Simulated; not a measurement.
# Ga: what a guessed cell relaxes into, part 2 of 2

The task: take a trial cell of Ga to zero force and stress.

DFT PBE, scalar-relativistic, plane waves, PAW.

## (4) Relaxation on the finer mesh

The end of the coarse run is made exact in the group found at a tolerance of 0.06 Å and reduced to its primitive cell.

input.yaml

```yaml
crystal:
  lattice:
    - [1.4107481683, -2.3967848219, 0.0]
    - [1.4107481683, 2.3967848219, 0.0]
    - [0.0, 0.0, 2.8919529748]
  atoms:
    - { symbol: Ga, position: [0.5, 0.5, 0.0] }
basis:
  ecutwfc: 420
kpoints:
  mp_grid: { grid: [22, 22, 20] }
hamiltonian:
  xc: pbe
scf:
  occupations: { method: gaussian, width: 0.1 }
output:
  forces: true
  stress: true
  eigenvalues: true
relax:
  adjacent_minimum: "off"
  f_tol: 0.01
  max_steps: 80
  cell: { stress_tol: 0.05 }
```

On the command line:

```
$ dft run input.yaml --threads 1 --pin off --max-ram 2560MiB --backend cpu --events-out ev --progress --plain --runs-dir out
```

The program printed:

```text
Warning: RAYON_NUM_THREADS=1 ignored (pool sized by the plan → 1); use --threads N
Engine: dft, x86_64-unknown-linux-gnu
Pseudopotentials: kind: paw
Pseudopotential: Ga, paw, valence charge 13, recommended cutoff 420 eV (normal), Ga.paw
Functional definition: PBE
  parameter kappa = 0.804
  parameter beta = 0.06672455060314922
  exchange = pbe_x(kappa = kappa, mu = beta*pi^2/3)
  correlation = pbe_c(beta = beta)
Crystal: 1 atoms, lattice volume = 19.557 Å³
Basis set: ecut = 420 eV, 393 PW (Γ), exchange–correlation on 40×40×40 points (8 copies of the dense FFT grid, shifted against one another)
Bands: 11, of which v1, the nominal top of the filled ones, is band 7 counted from 1 (6 counted from 0)
Symmetry: 8 space group operations
Space group: Cmmm (ITA 65), of the structure as read, at distance tolerance 2.7e-5 Å
k-points: 1463 of 9680
Non-local potential: Ga, projectors of the file, l = 0: 2, l = 1: 2, l = 2: 3, l = 3: 1
PAW form: soft (Blöchl's): semilocal exchange-correlation on the pseudo side does not see the compensation charge
PAW one-centre angular grid: Ga, 590 points (default); XC on 64 Gauss nodes
Initial density: superposition of atomic densities (neutral atoms: chi_scale 0, normalization atom), corrected by the library's trained network
Initial wavefunctions: pseudopotential atomic-orbital guess
Functional: x = pbe(κ = 0.804, μ = 0.2195149727645171), c = pbe(β = 0.06672455060314922)
SCF iter   1: F=—  HF=-3782.956420 eV  |F-HF|=—  |Δ(HF+E_count)|=         —  Δρ=9.44e-4  dr2=1.38e-4  ethr=1.77e-3  ⟨swp⟩=5.0  Hψ=94804  notcnv=0
preconditioner: auto → none  [metal: Δε(μ)=0.006 eV  Ē_g=21.418 eV  σ=0.100 eV  W_gap=0.03  n_scr=2 (ndim 8)  ℏωp=30.3 eV  f_vac=0.000  D(μ)=0.44/eV (n_scr^D=0)  sad-step TF]
SCF iter   2: F=—  HF=-3782.956295 eV  |F-HF|=—  |Δ(HF+E_count)|=   1.25e-4  Δρ=5.83e-4  dr2=3.13e-5  ethr=1.06e-6  ⟨swp⟩=2.5  Hψ=36704  notcnv=0
SCF iter   3: F=—  HF=-3782.956297 eV  |F-HF|=—  |Δ(HF+E_count)|=   2.19e-6  Δρ=2.84e-4  dr2=8.30e-6  ethr=2.40e-7  ⟨swp⟩=2.0  Hψ=22849  notcnv=0
SCF iter   4: F=—  HF=-3782.956306 eV  |F-HF|=—  |Δ(HF+E_count)|=   8.64e-6  Δρ=8.89e-5  dr2=1.14e-6  ethr=6.38e-8  ⟨swp⟩=2.8  Hψ=25431  notcnv=0
iter 5 did not close the SCF: its close was put off for the readings that it lacked (scf_convergence_deferred on its scf_iter line)
SCF iter   5: F=-3782.956306 eV  HF=-3782.956306 eV  |F-HF|=8.05e-8  |Δ(HF+E_count)|=   5.80e-7  Δρ=1.99e-5  dr2=5.96e-8  ethr=8.76e-9  ⟨swp⟩=2.5  Hψ=23755  notcnv=0
SCF iter   6: F=-3782.956306 eV  HF=-3782.956306 eV  |F-HF|=4.95e-9  |Δ(HF+E_count)|=   2.26e-8  Δρ=4.59e-6  dr2=2.53e-9  ethr=4.58e-10  ⟨swp⟩=3.1  Hψ=62248  notcnv=0
SCF 1 converged in 6 iterations: F = -3782.956306 eV  dr2 = 2.53e-9
relax step   1: F+E_penalty+E_count = -3782.95630635 eV  Δ(F+E_penalty+E_count) = +0.000e0 eV  max|allowed force component| = 0.000e0 eV/Å  Δτ_max = 0.0000 Å  P = +0.377 GPa  Ω = 19.557 Å³  (6 SCF iters, dr2 threshold 1.00e-7 eV, accepted)
Crystal: 1 atoms, lattice volume = 19.425 Å³
Basis set: ecut = 420 eV, 401 PW (Γ), exchange–correlation on 40×40×40 points (8 copies of the dense FFT grid, shifted against one another)
Initial density: handed on by an earlier stage of this run
Initial wavefunctions: those handed on with the density
iter 1 solved again at ethr=1.15e-5 eV; its pass at ethr=3.10e-3 eV (dr2=1.49e-3 eV) is discarded
SCF iter   1: F=—  HF=-3782.970611 eV  |F-HF|=—  |Δ(HF+E_count)|=         —  Δρ=2.26e-3  dr2=1.54e-3  ethr=1.15e-5  ⟨swp⟩=1.7  Hψ=143795  notcnv=0
preconditioner: auto → none  [metal: Δε(μ)=0.002 eV  Ē_g=21.427 eV  σ=0.100 eV  W_gap=0.01  n_scr=6 (ndim 8)  ℏωp=30.4 eV  f_vac=0.000  D(μ)=0.54/eV (n_scr^D=2)]
SCF iter   2: F=—  HF=-3782.970153 eV  |F-HF|=—  |Δ(HF+E_count)|=   4.58e-4  Δρ=7.98e-4  dr2=1.77e-4  ethr=1.15e-5  ⟨swp⟩=1.0  Hψ=16102  notcnv=0
SCF iter   3: F=—  HF=-3782.970109 eV  |F-HF|=—  |Δ(HF+E_count)|=   4.34e-5  Δρ=9.03e-5  dr2=6.51e-7  ethr=1.36e-6  ⟨swp⟩=1.8  Hψ=18105  notcnv=0
SCF iter   4: F=—  HF=-3782.970108 eV  |F-HF|=—  |Δ(HF+E_count)|=   1.03e-6  Δρ=3.75e-5  dr2=1.37e-7  ethr=7.69e-10  ⟨swp⟩=7.4  Hψ=100310  notcnv=0
SCF iter   5: F=-3782.970108 eV  HF=-3782.970108 eV  |F-HF|=3.95e-9  |Δ(HF+E_count)|=   1.07e-7  Δρ=7.87e-6  dr2=1.41e-8  ethr=7.69e-10  ⟨swp⟩=6.0  Hψ=83699  notcnv=0
SCF 2 converged in 5 iterations: F = -3782.970108 eV  dr2 = 1.41e-8
relax step   2: F+E_penalty+E_count = -3782.97010820 eV  Δ(F+E_penalty+E_count) = -1.380e-2 eV  max|allowed force component| = 0.000e0 eV/Å  Δτ_max = 0.0000 Å  P = +0.159 GPa  Ω = 19.425 Å³  energy of the carried Pulay correction = +3.501e-5 eV  (5 SCF iters, dr2 threshold 1.00e-7 eV, accepted)
Crystal: 1 atoms, lattice volume = 19.286 Å³
Basis set: ecut = 420 eV, 397 PW (Γ), exchange–correlation on 40×40×40 points (8 copies of the dense FFT grid, shifted against one another)
iter 1 solved again at ethr=8.75e-6 eV; its pass at ethr=3.10e-3 eV (dr2=1.14e-3 eV) is discarded
SCF iter   1: F=—  HF=-3782.974203 eV  |F-HF|=—  |Δ(HF+E_count)|=         —  Δρ=2.01e-3  dr2=1.17e-3  ethr=8.75e-6  ⟨swp⟩=1.9  Hψ=150929  notcnv=0
preconditioner: auto → none  [metal: Δε(μ)=0.002 eV  Ē_g=21.480 eV  σ=0.100 eV  W_gap=0.01  n_scr=6 (ndim 8)  ℏωp=30.5 eV  f_vac=0.000  D(μ)=0.50/eV (n_scr^D=0)]
SCF iter   2: F=—  HF=-3782.973862 eV  |F-HF|=—  |Δ(HF+E_count)|=   3.41e-4  Δρ=7.09e-4  dr2=1.34e-4  ethr=8.75e-6  ⟨swp⟩=1.0  Hψ=16102  notcnv=0
SCF iter   3: F=—  HF=-3782.973834 eV  |F-HF|=—  |Δ(HF+E_count)|=   2.82e-5  Δρ=9.19e-5  dr2=8.78e-7  ethr=1.03e-6  ⟨swp⟩=2.2  Hψ=20957  notcnv=0
SCF iter   4: F=—  HF=-3782.973833 eV  |F-HF|=—  |Δ(HF+E_count)|=   3.80e-7  Δρ=4.35e-5  dr2=1.58e-7  ethr=7.69e-10  ⟨swp⟩=7.9  Hψ=103347  notcnv=0
SCF iter   5: F=-3782.973833 eV  HF=-3782.973833 eV  |F-HF|=1.57e-9  |Δ(HF+E_count)|=   2.92e-9  Δρ=1.06e-5  dr2=1.93e-8  ethr=7.69e-10  ⟨swp⟩=6.0  Hψ=80671  notcnv=0
SCF 3 converged in 5 iterations: F = -3782.973833 eV  dr2 = 1.93e-8
relax step   3: F+E_penalty+E_count = -3782.97383326 eV  Δ(F+E_penalty+E_count) = -3.725e-3 eV  max|allowed force component| = 0.000e0 eV/Å  Δτ_max = 0.0000 Å  P = +0.337 GPa  Ω = 19.286 Å³  energy of the carried Pulay correction = +7.397e-5 eV  (5 SCF iters, dr2 threshold 1.00e-7 eV, accepted)
Crystal: 1 atoms, lattice volume = 19.537 Å³
iter 1 solved again at ethr=9.07e-7 eV; its pass at ethr=3.10e-3 eV (dr2=1.18e-4 eV) is discarded
SCF iter   1: F=—  HF=-3782.974010 eV  |F-HF|=—  |Δ(HF+E_count)|=         —  Δρ=6.49e-4  dr2=1.08e-4  ethr=9.07e-7  ⟨swp⟩=3.0  Hψ=144846  notcnv=0
preconditioner: auto → none  [metal: Δε(μ)=0.002 eV  Ē_g=21.405 eV  σ=0.100 eV  W_gap=0.01  n_scr=6 (ndim 8)  ℏωp=30.3 eV  f_vac=0.000  D(μ)=0.50/eV (n_scr^D=0)]
SCF iter   2: F=—  HF=-3782.973979 eV  |F-HF|=—  |Δ(HF+E_count)|=   3.12e-5  Δρ=2.81e-4  dr2=1.25e-5  ethr=8.30e-7  ⟨swp⟩=2.0  Hψ=25105  notcnv=0
SCF iter   3: F=—  HF=-3782.973976 eV  |F-HF|=—  |Δ(HF+E_count)|=   2.66e-6  Δρ=7.55e-5  dr2=1.00e-6  ethr=9.64e-8  ⟨swp⟩=2.0  Hψ=23546  notcnv=0
SCF iter   4: F=-3782.973976 eV  HF=-3782.973976 eV  |F-HF|=1.78e-8  |Δ(HF+E_count)|=   7.52e-7  Δρ=3.09e-5  dr2=7.57e-8  ethr=7.69e-10  ⟨swp⟩=7.9  Hψ=103202  notcnv=0
SCF 4 converged in 4 iterations: F = -3782.973976 eV  dr2 = 7.57e-8
relax step   4: F+E_penalty+E_count = -3782.97397575 eV  Δ(F+E_penalty+E_count) = -1.425e-4 eV  max|allowed force component| = 0.000e0 eV/Å  Δτ_max = 0.0000 Å  P = -0.279 GPa  Ω = 19.537 Å³  energy of the carried Pulay correction = -4.805e-6 eV  (4 SCF iters, dr2 threshold 1.00e-7 eV, accepted)
Crystal: 1 atoms, lattice volume = 19.390 Å³
iter 1 solved again at ethr=1.65e-7 eV; its pass at ethr=3.10e-3 eV (dr2=2.15e-5 eV) is discarded
SCF iter   1: F=—  HF=-3782.974246 eV  |F-HF|=—  |Δ(HF+E_count)|=         —  Δρ=2.89e-4  dr2=1.80e-5  ethr=1.65e-7  ⟨swp⟩=3.8  Hψ=148753  notcnv=0
preconditioner: auto → none  [metal: Δε(μ)=0.003 eV  Ē_g=21.443 eV  σ=0.100 eV  W_gap=0.02  n_scr=6 (ndim 8)  ℏωp=30.4 eV  f_vac=0.000  D(μ)=0.50/eV (n_scr^D=0)]
SCF iter   2: F=—  HF=-3782.974242 eV  |F-HF|=—  |Δ(HF+E_count)|=   4.32e-6  Δρ=1.39e-4  dr2=2.51e-6  ethr=1.38e-7  ⟨swp⟩=2.7  Hψ=27035  notcnv=0
SCF iter   3: F=—  HF=-3782.974241 eV  |F-HF|=—  |Δ(HF+E_count)|=   3.20e-7  Δρ=4.22e-5  dr2=3.23e-7  ethr=1.93e-8  ⟨swp⟩=2.0  Hψ=23410  notcnv=0
SCF iter   4: F=-3782.974241 eV  HF=-3782.974241 eV  |F-HF|=3.86e-9  |Δ(HF+E_count)|=   1.63e-7  Δρ=9.88e-6  dr2=8.52e-9  ethr=7.69e-10  ⟨swp⟩=7.4  Hψ=97790  notcnv=0
SCF 5 converged in 4 iterations: F = -3782.974241 eV  dr2 = 8.52e-9
relax step   5: F+E_penalty+E_count = -3782.97424122 eV  Δ(F+E_penalty+E_count) = -2.655e-4 eV  max|allowed force component| = 0.000e0 eV/Å  Δτ_max = 0.0000 Å  P = +0.052 GPa  Ω = 19.390 Å³  energy of the carried Pulay correction = +4.100e-5 eV  (4 SCF iters, dr2 threshold 1.00e-7 eV, accepted)
Crystal: 1 atoms, lattice volume = 19.408 Å³
iter 1 solved again at ethr=5.16e-8 eV; its pass at ethr=3.10e-3 eV (dr2=6.70e-6 eV) is discarded
SCF iter   1: F=—  HF=-3782.974304 eV  |F-HF|=—  |Δ(HF+E_count)|=         —  Δρ=1.89e-4  dr2=8.44e-6  ethr=5.16e-8  ⟨swp⟩=3.1  Hψ=145664  notcnv=0
preconditioner: auto → none  [metal: Δε(μ)=0.012 eV  Ē_g=21.442 eV  σ=0.100 eV  W_gap=0.06  n_scr=8 (ndim 8)  ℏωp=30.4 eV  f_vac=0.000  D(μ)=0.50/eV (n_scr^D=0)]
SCF iter   2: F=—  HF=-3782.974303 eV  |F-HF|=—  |Δ(HF+E_count)|=   1.25e-6  Δρ=8.34e-5  dr2=1.53e-6  ethr=5.16e-8  ⟨swp⟩=1.0  Hψ=16093  notcnv=0
SCF iter   3: F=-3782.974303 eV  HF=-3782.974303 eV  |F-HF|=7.34e-8  |Δ(HF+E_count)|=   7.95e-8  Δρ=1.47e-5  dr2=2.32e-8  ethr=5.29e-10  ⟨swp⟩=5.0  Hψ=95769  notcnv=0
SCF 6 converged in 3 iterations: F = -3782.974303 eV  dr2 = 2.32e-8
relax step   6: F+E_penalty+E_count = -3782.97430258 eV  Δ(F+E_penalty+E_count) = -6.136e-5 eV  max|allowed force component| = 0.000e0 eV/Å  Δτ_max = 0.0000 Å  P = +0.002 GPa  Ω = 19.408 Å³  energy of the carried Pulay correction = +3.562e-5 eV  (3 SCF iters, dr2 threshold 6.88e-8 eV, accepted)
Crystal: 1 atoms, lattice volume = 19.409 Å³
iter 1 solved again at ethr=3.68e-8 eV; its pass at ethr=3.10e-3 eV (dr2=4.78e-6 eV) is discarded
SCF iter   1: F=—  HF=-3782.974329 eV  |F-HF|=—  |Δ(HF+E_count)|=         —  Δρ=1.58e-4  dr2=6.06e-6  ethr=3.68e-8  ⟨swp⟩=3.1  Hψ=145071  notcnv=0
preconditioner: auto → none  [metal: Δε(μ)=0.003 eV  Ē_g=21.442 eV  σ=0.100 eV  W_gap=0.02  n_scr=8 (ndim 8)  ℏωp=30.4 eV  f_vac=0.000  D(μ)=0.51/eV (n_scr^D=0)]
SCF iter   2: F=—  HF=-3782.974328 eV  |F-HF|=—  |Δ(HF+E_count)|=   1.02e-6  Δρ=6.81e-5  dr2=1.04e-6  ethr=3.68e-8  ⟨swp⟩=1.0  Hψ=16093  notcnv=0
SCF iter   3: F=—  HF=-3782.974328 eV  |F-HF|=—  |Δ(HF+E_count)|=   5.53e-8  Δρ=1.44e-5  dr2=2.22e-8  ethr=8.01e-9  ⟨swp⟩=2.4  Hψ=25930  notcnv=0
SCF iter   4: F=-3782.974328 eV  HF=-3782.974328 eV  |F-HF|=9.40e-10  |Δ(HF+E_count)|=   2.68e-8  Δρ=5.12e-6  dr2=2.62e-9  ethr=8.81e-11  ⟨swp⟩=6.7  Hψ=87368  notcnv=0
SCF 7 converged in 4 iterations: F = -3782.974328 eV  dr2 = 2.62e-9
relax step   7: F+E_penalty+E_count = -3782.97432784 eV  Δ(F+E_penalty+E_count) = -2.526e-5 eV  max|allowed force component| = 0.000e0 eV/Å  Δτ_max = 0.0000 Å  P = -0.004 GPa  Ω = 19.409 Å³  energy of the carried Pulay correction = +3.559e-5 eV  (4 SCF iters, dr2 threshold 1.14e-8 eV, accepted)
Crystal: 1 atoms, lattice volume = 19.405 Å³
iter 1 solved again at ethr=2.59e-8 eV; its pass at ethr=3.10e-3 eV (dr2=3.36e-6 eV) is discarded
SCF iter   1: F=—  HF=-3782.974337 eV  |F-HF|=—  |Δ(HF+E_count)|=         —  Δρ=1.31e-4  dr2=4.27e-6  ethr=2.59e-8  ⟨swp⟩=3.1  Hψ=145024  notcnv=0
preconditioner: auto → none  [metal: Δε(μ)=0.007 eV  Ē_g=21.443 eV  σ=0.100 eV  W_gap=0.04  n_scr=8 (ndim 8)  ℏωp=30.4 eV  f_vac=0.000  D(μ)=0.52/eV (n_scr^D=0)]
SCF iter   2: F=—  HF=-3782.974337 eV  |F-HF|=—  |Δ(HF+E_count)|=   4.32e-7  Δρ=5.61e-5  dr2=7.15e-7  ethr=2.59e-8  ⟨swp⟩=1.0  Hψ=16093  notcnv=0
SCF iter   3: F=—  HF=-3782.974337 eV  |F-HF|=—  |Δ(HF+E_count)|=   7.27e-8  Δρ=7.99e-6  dr2=6.44e-9  ethr=5.50e-9  ⟨swp⟩=2.1  Hψ=22670  notcnv=0
SCF iter   4: F=—  HF=-3782.974337 eV  |F-HF|=—  |Δ(HF+E_count)|=   3.38e-9  Δρ=3.81e-6  dr2=1.50e-9  ethr=4.95e-11  ⟨swp⟩=3.0  Hψ=33065  notcnv=0
SCF iter   5: F=—  HF=-3782.974337 eV  |F-HF|=—  |Δ(HF+E_count)|=  1.67e-10  Δρ=1.16e-6  dr2=1.36e-10  ethr=1.15e-11  ⟨swp⟩=2.1  Hψ=23829  notcnv=0
SCF iter   6: F=-3782.974337 eV  HF=-3782.974337 eV  |F-HF|=1.82e-12  |Δ(HF+E_count)|=  1.46e-11  Δρ=1.94e-7  dr2=3.67e-12  ethr=1.00e-12  ⟨swp⟩=5.0  Hψ=85541  notcnv=0
SCF 8 converged in 6 iterations: F = -3782.974337 eV  dr2 = 3.67e-12
relax step   8: F+E_penalty+E_count = -3782.97433684 eV  Δ(F+E_penalty+E_count) = -8.999e-6 eV  max|allowed force component| = 0.000e0 eV/Å  Δτ_max = 0.0000 Å  P = +0.003 GPa  Ω = 19.405 Å³  energy of the carried Pulay correction = +3.683e-5 eV  (6 SCF iters, accepted)
Initial wavefunctions: pseudopotential atomic-orbital guess (no wavefunctions were taken with the density)
iter 1 solved again at ethr=5.60e-8 eV; its pass at ethr=3.10e-3 eV (dr2=7.28e-6 eV) is discarded
SCF iter   1: F=—  HF=-3782.973830 eV  |F-HF|=—  |Δ(HF+E_count)|=         —  Δρ=7.01e-4  dr2=2.10e-6  ethr=5.60e-8  ⟨swp⟩=2.4  Hψ=132640  notcnv=0
SCF iter   2: F=—  HF=-3782.974197 eV  |F-HF|=—  |Δ(HF+E_count)|=   3.67e-4  Δρ=3.51e-4  dr2=5.59e-7  ethr=1.61e-8  ⟨swp⟩=1.0  Hψ=16160  notcnv=0
SCF iter   3: F=—  HF=-3782.974319 eV  |F-HF|=—  |Δ(HF+E_count)|=   1.22e-4  Δρ=3.17e-5  dr2=5.04e-8  ethr=4.30e-9  ⟨swp⟩=2.5  Hψ=25891  notcnv=0
SCF iter   4: F=—  HF=-3782.974320 eV  |F-HF|=—  |Δ(HF+E_count)|=   5.20e-7  Δρ=3.61e-6  dr2=2.31e-10  ethr=3.88e-10  ⟨swp⟩=2.0  Hψ=25339  notcnv=0
SCF iter   5: F=—  HF=-3782.974320 eV  |F-HF|=—  |Δ(HF+E_count)|=   1.10e-8  Δρ=7.18e-7  dr2=7.60e-12  ethr=1.00e-12  ⟨swp⟩=3.8  Hψ=70500  notcnv=0
SCF iter   6: F=-3782.974320 eV  HF=-3782.974320 eV  |F-HF|=1.36e-12  |Δ(HF+E_count)|=  4.28e-10  Δρ=5.50e-8  dr2=1.84e-13  ethr=1.00e-12  ⟨swp⟩=4.6  Hψ=53022  notcnv=0
SCF 9 converged in 6 iterations: F = -3782.974320 eV  dr2 = 1.84e-13
relax step   9: F+E_penalty+E_count = -3782.97431957 eV  Δ(F+E_penalty+E_count) = +1.727e-5 eV  max|allowed force component| = 0.000e0 eV/Å  Δτ_max = 0.0000 Å  P = +0.003 GPa  Ω = 19.405 Å³  stress off target by 1.12e-2 GPa  SCF on the basis re-selected at this cell (its energy is not comparable with the rows above)  (6 SCF iters)
basis re-selected at this cell: Δ(F+E_penalty+E_count) = +1.727e-5 eV, ΔP = +0.000 GPa vs the last step (what re-selecting the basis moved, of the pressure what is left beyond the Pulay correction that the steps carried, after the strain that the cell walked since its last selection, with what the two solves' SCF thresholds leave and, on support functions, any second-order correction that the steps lacked; it is no measure of the basis error at this ecutwfc). This SCF's stress stands 1.12e-2 GPa from its target on what of the cell is left free (relax.cell.stress_tol is 5.00e-2 GPa) and its largest allowed force component is 0.00e0 eV/Å (relax.f_tol is 1.00e-2 eV/Å): within both
SCF converged after 6 iterations
Free energy (F): -3782.974320 eV
Harris-Foulkes:  -3782.974320 eV  (|F-HF|=1.36e-12)
Internal energy: -3782.971744 eV  (E = F + TS)
E sigma→0 (E₀):  -3782.973032 eV
Entropy (-TS):   -0.002576 eV (-2.576 meV/atom)
Fermi energy:    9.198518 eV
--- Per-component energies (eV) ---
  E_band       = -41.190650
  E_kinetic    = 114.632479
  E_local      = -1825.323754  (includes V_loc(G=0)·N_el)
  E_nonlocal   = 422.133588
  E_hartree    = 855.550922
  E_xc         = -69.311729
  E_vxc        = -58.060522  (∫ρ·V_xc dr)
  E_paw        = -1985.549281  (= ΣΔE_a)
  E_vpaw       = -405.674176  (= ΣTr[D̂ρ^β])
  E_aug_tail   = -0.000116  (compensation charges beyond the density's cutoff)
  E_ewald      = -1295.103852
  E_smearing   = -0.002576  (= −TS)
  E_closure    = -0.000000  (closes the sum)
  Σ components = -3782.974320   (vs F -3782.974320, Δ=0.00e0)
--- Forces (eV/Å), atoms counted from 1 ---
  atom   1  Ga    -0.00000000     0.00000000     0.00000000
  max |Σ_I F_I| component: 3.16e-30 eV/Å
--- Stress (GPa, compression-positive) ---
       -0.006934      -0.000000       0.000000
       -0.000000       0.011174       0.000000
        0.000000       0.000000       0.005160
  P = ⅓ Tr σ = 0.0031 GPa (0.031 kbar)
--- Band table (eV; the first three rows and the last of 1463) ---
  k-point 0: bands = ["-5.8998", "-5.6542", "-5.6496", "-5.4019", "-5.4011", "-1.5993", "17.8585", "20.4925", "20.5503", "21.0041", "25.0238"]
  k-point 1: bands = ["-5.8915", "-5.6536", "-5.6490", "-5.4053", "-5.4044", "-1.5489", "16.9578", "20.5463", "20.6042", "21.9380", "25.0671"]
  k-point 2: bands = ["-5.8676", "-5.6518", "-5.6473", "-5.4151", "-5.4142", "-1.3971", "15.3564", "20.7067", "20.7646", "23.5831", "25.1971"]
  k-point 1462: bands = ["-5.7681", "-5.7593", "-5.5844", "-5.3677", "-5.2861", "8.7073", "8.7983", "9.4321", "13.8341", "19.0320", "23.8758"]
--- Relaxed structure (8 steps of the walk, 8 accepted, 1 SCFs on fresh bases) ---
  F+E_penalty+E_count = -3782.97431957 eV   max|allowed force component| = 0.000e0 eV/Å   (the final SCF, on the basis selected at the relaxed cell)
  cell:  # Å, volume = 19.4054 Å³
    - [1.436462246861717, -2.4807641225094392, 3.121419280874367e-18]
    - [1.436462246861717, 2.4807641225094392, -3.121419280874407e-18]
    - [-4.0932064350813207e-32, -3.7662946178734586e-18, 2.722776284520679]
  atoms:
    - { symbol: Ga, position: [0.5, 0.5, -3.4147037568050733e-35] }
```

Wall time 7.5 min (1 thread of Intel Xeon at 2.50GHz (Skylake/Cascade Lake), shared host); peak memory 0.66 GiB.

Step by step:

```csv
step,energy from step 1 (eV/cell),largest force component (eV/Å),pressure (GPa),volume (Å³)
1,0.0000,0.0000,0.38,19.56
2,-0.0138,0.0000,0.16,19.43
3,-0.0175,0.0000,0.34,19.29
4,-0.0177,0.0000,-0.28,19.54
5,-0.0179,0.0000,0.05,19.39
6,-0.0180,0.0000,0.00,19.41
7,-0.0180,0.0000,0.00,19.41
8,-0.0180,0.0000,0.00,19.41
9,-0.0180,0.0000,0.00,19.41
```

Step 1 is the start. Step 9 repeats the geometry before it on a plane-wave basis chosen anew for that cell, so its energy need not be comparable with the rows above.

Lengths and angles in the start's conventional setting:

|  | before | after | change |
| --- | --- | --- | --- |
| a (Å) | 2.821 | 2.873 | +1.8 % |
| b (Å) | 4.794 | 4.962 | +3.5 % |
| c (Å) | 2.892 | 2.723 | -5.8 % |
| volume (Å³/atom) | 19.56 | 19.41 | -0.8 % |
| shortest distance (Å) | 2.781 | 2.723 | -2.1 % |
| space group (0.01 Å) | Cmmm | Cmmm | same |

Forces and stress were held to the start's 8 operations: a distortion of lower symmetry was not tested.

## (5) What came out

What follows sums up all 2 parts. Changes of volume or cell count from the first structure of part 1.

```
                              quantity                                                                       value
symmetry at the end (tolerance 0.05 Å)                                                space group P6/mmm (No. 191)
                     conventional cell  a = 2.870 Å, b = 2.870 Å, c = 2.723 Å, α = 90.00°, β = 90.00°, γ = 120.00°
                                volume                                                               19.41 Å³/atom
        energy over the standard state                                                               +0.05 eV/atom
                       gap on the mesh                                                                none (metal)
```

The symmetry goes from space group Cmmm (No. 65) to space group P6/mmm (No. 191) (read at 0.05 Å; 0.001 Å gives Cmmm (No. 65)), and the volume per atom grows by 10.3 % from the first guess. It lies above the element's standard state, so it is metastable at best. No finished test with a distortion of lower symmetry is shown, so the end may be a saddle point.
